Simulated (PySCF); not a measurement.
# C6H7FS: excited states, part 2 of 2

PySCF 2.14.0. Atoms count from 0.

## Step 5: Excited states: TDA LDA/def2-SVPD

What the job is given:

```
{"job": {"kind": "states", "xc": "LDA", "basis": "def2-SVPD", "tda": true, "soc": true, "nstates": 8, "ntriplets": 5, "nquad": 4}, "charge": 0, "multiplicity": 1}
C     -2.548414    -1.089455     0.228275
C     -1.525501    -0.140416    -0.134505
C     -0.617004     0.604476    -0.403421
C      0.319600     1.579713    -0.788871
F     -0.248611     2.645349    -1.435255
C      1.646654     1.634167    -0.630227
S      2.763260     0.531933     0.111230
C      1.751910    -0.860739     0.684329
H     -3.291562    -0.609214     0.864801
H     -2.107221    -1.927582     0.767947
H     -3.043070    -1.464558    -0.667762
H      2.165787     2.499819    -1.013738
H      1.035107    -0.515139     1.421730
H      1.247305    -1.317352    -0.160288
H      2.447346    -1.563013     1.133842
```

Level: TDA LDA/def2-SVPD excited states, vertical, gas phase, spin-orbit mean-field couplings.

The program printed:

```text
coarse grid: 13568 points
cycle   1  E = -726.1011282813  dE =  8.352e-01  |g| = 6.031e-01  |ddm| = 1.508e+01
cycle   2  E = -726.0132897088  dE =  8.784e-02  |g| = 8.790e-01  |ddm| = 3.774e+00
cycle   3  E = -726.1873508765  dE = -1.741e-01  |g| = 1.435e-01  |ddm| = 1.516e+00
cycle   4  E = -726.1907176296  dE = -3.367e-03  |g| = 6.890e-02  |ddm| = 4.414e-01
cycle   5  E = -726.1914569623  dE = -7.393e-04  |g| = 3.669e-02  |ddm| = 1.809e-01
cycle   6  E = -726.1917812488  dE = -3.243e-04  |g| = 1.244e-02  |ddm| = 6.959e-02
cycle   7  E = -726.1918210951  dE = -3.985e-05  |g| = 3.398e-03  |ddm| = 3.130e-02
cycle   8  E = -726.1918234571  dE = -2.362e-06  |g| = 1.213e-03  |ddm| = 7.247e-03
final grid: 128208 points
cycle   9  E = -726.3018192325  dE = -6.126e-05  |g| = 5.949e-03  |ddm| = 2.833e-01
cycle  10  E = -726.3017812863  dE =  3.795e-05  |g| = 1.295e-02  |ddm| = 3.272e-02
cycle  11  E = -726.3018255240  dE = -4.424e-05  |g| = 3.183e-03  |ddm| = 2.399e-02
cycle  12  E = -726.3018282886  dE = -2.765e-06  |g| = 8.559e-04  |ddm| = 5.855e-03
cycle  13  E = -726.3018284282  dE = -1.396e-07  |g| = 3.628e-04  |ddm| = 2.182e-03
cycle  14  E = -726.3018284545  dE = -2.631e-08  |g| = 1.787e-04  |ddm| = 8.044e-04
cycle  15  E = -726.3018284623  dE = -7.801e-09  |g| = 3.211e-05  |ddm| = 3.043e-04
cycle  16  E = -726.3018284625  dE = -2.133e-10  |g| = 8.463e-06  |ddm| = 9.583e-05
converged SCF energy = -726.3018284625

Singlet excitations
state   eV       nm        f     d(h-e)  d(exc)  Lambda  PR(NTO)  |dmu|/D   mu/D   main configurations
  1   4.1298   300.2   0.00193   1.676   3.722   0.495   1.004    3.734    3.718   H->L+1 0.99
  2   4.5116   274.8   0.02401   1.619   4.238   0.455   1.014    5.372    2.083   H->L+2 0.93
  3   4.5376   273.2   0.41027   1.298   3.603   0.760   1.120    2.038    2.992   H->L 0.82
  4   5.1212   242.1   0.00003   1.273   4.675   0.427   1.002    4.313    2.629   H->L+3 0.99
  5   5.2558   235.9   0.00031   1.604   3.247   0.425   1.023                     H-1->L 0.99
  6   5.3446   232.0   0.01130   1.082   4.431   0.394   1.012                     H->L+4 0.99
  7   5.7544   215.5   0.00001   0.755   4.613   0.498   1.051                     H->L+5 0.95
  8   5.8683   211.3   0.01589   0.827   3.435   0.755   1.804                     H-2->L 0.65, H-1->L+1 0.18

Triplet excitations (Tamm-Dancoff)
state   eV     d(h-e)  d(exc)  Lambda  PR(NTO)   main configurations
  1   2.9167   0.596   3.208   0.801   1.006   H->L 0.99
  2   3.9441   1.504   3.631   0.495   1.005   H->L+1 1.00
  3   4.3704   1.440   3.983   0.436   1.001   H->L+2 0.99
  4   5.0070   1.515   4.584   0.428   1.009   H->L+3 0.99
  5   5.0342   0.444   3.098   0.780   1.193   H-2->L 0.91
S1 - T1 = 1.2131 eV

Spin-orbit couplings |<S|Hso|T>| (cm-1)
             T1       T2       T3       T4       T5
S0        0.755   38.035   79.158   59.160    3.414
S1       11.269    0.218   10.602    9.337    3.548
S2       17.391   10.868    4.901    9.492    1.551
S3        4.005   15.678   19.812   13.662    1.022
S4       17.329   11.984    7.235    2.577    1.025
S5       16.033    0.107    0.271    0.343    7.419
S6        7.074    2.498    3.960    1.599    0.558
S7       15.044    4.832   16.714   11.166    4.026
S8        0.760    5.316    6.853    4.684    0.229
T1 sublevels (cm-1): 0.000 0.004 0.007   radiative rates (1/s): 0.905 0.788 0.199
```

Wall time 33 s (1 thread of Arm Neoverse V2, shared host); peak memory 0.83 GiB.

Key values:

| quantity | value |
| --- | --- |
| S1 less T1 | 1.21 eV |

## Step 6: Excited states: TDA BHandHLYP/3-21G

The job, as its differences from that of step 5:

```diff
@@ -1,2 +1,2 @@
-{"job": {"kind": "states", "xc": "LDA", "basis": "def2-SVPD", "tda": true, "soc": true, "nstates": 8, "ntriplets": 5, "nquad": 4}, "charge": 0, "multiplicity": 1}
+{"job": {"kind": "states", "xc": "BHandHLYP", "basis": "3-21G", "tda": true, "soc": true, "nstates": 8, "ntriplets": 5, "nquad": 4}, "charge": 0, "multiplicity": 1}
 C     -2.548414    -1.089455     0.228275
```

Level: TDA BHandHLYP/3-21G excited states, vertical, gas phase, spin-orbit mean-field couplings.

The program printed:

```text
coarse grid: 13568 points
cycle   1  E = -726.7160089203  dE =  9.886e-01  |g| = 4.947e-01  |ddm| = 4.430e+00
cycle   2  E = -726.7313784513  dE = -1.537e-02  |g| = 5.064e-01  |ddm| = 2.606e+00
cycle   3  E = -726.7729701059  dE = -4.159e-02  |g| = 4.951e-02  |ddm| = 1.171e+00
cycle   4  E = -726.7730350515  dE = -6.495e-05  |g| = 4.927e-02  |ddm| = 1.218e-01
cycle   5  E = -726.7736247168  dE = -5.897e-04  |g| = 7.234e-03  |ddm| = 5.421e-02
cycle   6  E = -726.7736380937  dE = -1.338e-05  |g| = 1.906e-03  |ddm| = 1.278e-02
cycle   7  E = -726.7736391138  dE = -1.020e-06  |g| = 5.540e-04  |ddm| = 3.481e-03
final grid: 128208 points
cycle   8  E = -726.8054248979  dE = -7.745e-06  |g| = 2.214e-03  |ddm| = 1.841e-02
cycle   9  E = -726.8054248499  dE =  4.800e-08  |g| = 2.363e-03  |ddm| = 7.645e-03
cycle  10  E = -726.8054260273  dE = -1.177e-06  |g| = 4.116e-04  |ddm| = 3.713e-03
cycle  11  E = -726.8054260659  dE = -3.865e-08  |g| = 1.380e-04  |ddm| = 5.648e-04
cycle  12  E = -726.8054260708  dE = -4.829e-09  |g| = 5.166e-05  |ddm| = 2.864e-04
cycle  13  E = -726.8054260716  dE = -8.508e-10  |g| = 1.459e-05  |ddm| = 8.379e-05
converged SCF energy = -726.8054260716

Singlet excitations
state   eV       nm        f     d(h-e)  d(exc)  Lambda  PR(NTO)  |dmu|/D   mu/D   main configurations
  1   5.5104   225.0   0.00185   1.060   3.058   0.457   1.048    3.281    3.091   H->L+1 0.87, H-2->L+1 0.09
  2   5.6030   221.3   0.53018   0.890   3.147   0.790   1.210    2.317    3.682   H->L 0.88
  3   6.1972   200.1   0.00064   0.920   2.744   0.433   1.033    2.881    5.923   H-1->L 0.93
  4   6.4674   191.7   0.00011   0.899   2.844   0.480   1.013    3.086    4.237   H->L+2 0.90
  5   6.9847   177.5   0.07062   0.440   2.742   0.772   1.936                     H-2->L 0.55, H-1->L+1 0.31
  6   7.3970   167.6   0.00455   0.286   2.645   0.532   1.885                     H->L+3 0.55, H-2->L+1 0.25, H-4->L+1 0.09
  7   7.9559   155.8   0.00208   0.649   3.145   0.509   1.736                     H-2->L+1 0.36, H->L+3 0.35, H-4->L+1 0.12
  8   8.3377   148.7   0.01012   1.724   3.338   0.371   1.128                     H-3->L 0.88

Triplet excitations (Tamm-Dancoff)
state   eV     d(h-e)  d(exc)  Lambda  PR(NTO)   main configurations
  1   3.1484   0.247   2.739   0.789   1.056   H->L 0.88
  2   5.1233   0.781   2.894   0.457   1.215   H->L+1 0.77, H-2->L+1 0.11
  3   5.4419   0.026   2.142   0.774   1.628   H-1->L+1 0.68, H-2->L 0.11
  4   5.8550   0.625   2.715   0.442   1.428   H-1->L 0.76
  5   5.9685   0.726   2.737   0.474   1.179   H->L+2 0.80
S1 - T1 = 2.3620 eV

Spin-orbit couplings |<S|Hso|T>| (cm-1)
             T1       T2       T3       T4       T5
S0        0.370   36.798    3.043   45.545  130.427
S1        9.495    0.202    6.975    3.985   15.922
S2        0.195   15.080    0.133    3.212   29.416
S3       10.728    0.209    4.713    0.843    3.492
S4       22.571   18.515    5.064   11.963    5.331
S5        0.358    7.992    0.150   17.004   14.106
S6       20.657    4.416    3.407   14.654   46.386
S7       20.110    2.303    6.982    8.715   27.204
S8       43.868    1.762   14.713    0.457   11.379
T1 sublevels (cm-1): 0.000 0.065 0.066   radiative rates (1/s): 1.7 0.01 4.31
```

Run time: 9.8 s. Hardware: 1 thread of Arm Neoverse V2, shared host; peak memory 0.54 GiB.

Key values:

| quantity | value |
| --- | --- |
| S1 less T1 | 2.36 eV |

## Step 7: Excited states: TDA HSE06/aug-cc-pVDZ

The job, as its differences from that of step 6:

```diff
@@ -1,2 +1,2 @@
-{"job": {"kind": "states", "xc": "BHandHLYP", "basis": "3-21G", "tda": true, "soc": true, "nstates": 8, "ntriplets": 5, "nquad": 4}, "charge": 0, "multiplicity": 1}
+{"job": {"kind": "states", "xc": "HSE06", "basis": "aug-cc-pVDZ", "tda": true, "soc": true, "nstates": 2, "ntriplets": 5, "nquad": 4, "scf": {"conv": 1e-11}}, "charge": 0, "multiplicity": 1}
 C     -2.548414    -1.089455     0.228275
```

With the program's defaults for keys left out, this is: TDA HSE06/aug-cc-pVDZ excited states, vertical, gas phase, spin-orbit mean-field couplings.

The program printed:

```text
final grid: 128208 points
cycle   1  E = -730.3084026179  dE =  1.105e+00  |g| = 4.960e-01  |ddm| = 1.626e+01
cycle   2  E = -730.2851036744  dE =  2.330e-02  |g| = 6.412e-01  |ddm| = 3.460e+00
cycle   3  E = -730.3602654420  dE = -7.516e-02  |g| = 1.049e-01  |ddm| = 1.520e+00
cycle   4  E = -730.3618974845  dE = -1.632e-03  |g| = 5.357e-02  |ddm| = 3.738e-01
cycle   5  E = -730.3624928178  dE = -5.953e-04  |g| = 2.313e-02  |ddm| = 1.622e-01
cycle   6  E = -730.3626255898  dE = -1.328e-04  |g| = 5.244e-03  |ddm| = 6.476e-02
cycle   7  E = -730.3626326533  dE = -7.064e-06  |g| = 1.219e-03  |ddm| = 1.929e-02
cycle   8  E = -730.3626330088  dE = -3.555e-07  |g| = 3.971e-04  |ddm| = 5.111e-03
cycle   9  E = -730.3626330176  dE = -8.818e-09  |g| = 1.483e-04  |ddm| = 1.738e-03
cycle  10  E = -730.3626330236  dE = -5.957e-09  |g| = 6.306e-05  |ddm| = 5.705e-04
cycle  11  E = -730.3626330246  dE = -1.019e-09  |g| = 8.862e-06  |ddm| = 1.683e-04
cycle  12  E = -730.3626330246  dE = -2.069e-11  |g| = 3.973e-06  |ddm| = 3.609e-05
cycle  13  E = -730.3626330246  dE =  2.501e-12  |g| = 9.634e-07  |ddm| = 1.397e-05
converged SCF energy = -730.3626330246

Singlet excitations
state   eV       nm        f     d(h-e)  d(exc)  Lambda  PR(NTO)  |dmu|/D   mu/D   main configurations
  1   4.6367   267.4   0.00252   1.896   4.532   0.334   1.014    6.696    3.372   H->L+1 0.66, H->L+2 0.30
  2   4.6778   265.0   0.00137   1.500   4.074   0.395   1.014    4.543    3.126   H->L+2 0.59, H->L+1 0.29, H->L+3 0.10

Triplet excitations (Tamm-Dancoff)
state   eV     d(h-e)  d(exc)  Lambda  PR(NTO)   main configurations
  1   2.9163   0.343   2.997   0.779   1.029   H->L 0.94
  2   4.3741   0.949   3.432   0.443   1.066   H->L+2 0.82
  3   4.5203   1.923   4.442   0.287   1.018   H->L+1 0.83, H->L+3 0.09
  4   5.0621   1.090   4.803   0.329   1.053   H->L+3 0.38, H->L+4 0.31, H->L+1 0.12
  5   5.1344   0.157   2.557   0.631   2.200   H-1->L+2 0.36, H-2->L 0.35
S1 - T1 = 1.7205 eV

Spin-orbit couplings |<S|Hso|T>| (cm-1)
             T1       T2       T3       T4       T5
S0        0.909   39.386   69.827   69.690    4.812
S1        8.424    6.301    4.482    1.241    5.806
S2       12.320    4.937    7.285   10.748    5.160
T1 sublevels (cm-1): 0.000 0.003 0.024   radiative rates (1/s): 0.344 0.856 0.101
```

Wall time 74 s (1 thread of Arm Neoverse V2, shared host); peak memory 1.1 GiB.

From this job:

| quantity | value |
| --- | --- |
| S1 less T1 | 1.72 eV |

## Step 8: Summary of results

The summary covers parts 1 to 2.

```
                                      quantity                               value
S1 less T1 (step 2, TDA BHandHLYP/aug-cc-pVDZ)                             2.04 eV
     S1 less T1 (step 3, TDA LC-wPBE/def2-SVP)                             2.42 eV
        S1 less T1 (step 5, TDA LDA/def2-SVPD)                             1.21 eV
      S1 less T1 (step 6, TDA BHandHLYP/3-21G)                             2.36 eV
    S1 less T1 (step 7, TDA HSE06/aug-cc-pVDZ)                             1.72 eV
                                          runs  0 failed, 1 ended on unsound input
```

In words: In step 2, the number of triplets below S1 is 3, and the largest singlet-triplet spin-orbit coupling is S0–T3, 81.29 cm⁻¹. In step 3, the number of triplets below S1 is 3, and the largest singlet-triplet spin-orbit coupling is S0–T4, 150.95 cm⁻¹. In step 5, the number of triplets below S1 is 2, and the largest singlet-triplet spin-orbit coupling is S0–T3, 79.16 cm⁻¹. In step 6, the number of triplets below S1 is 3, and the largest singlet-triplet spin-orbit coupling is S0–T5, 130.43 cm⁻¹. In step 7, the number of triplets below S1 is 3, and the largest singlet-triplet spin-orbit coupling is S0–T3, 69.83 cm⁻¹. The orbital labels of the leading configurations differ from run to run, so check that S1 and T1 are the same states before comparing rows.
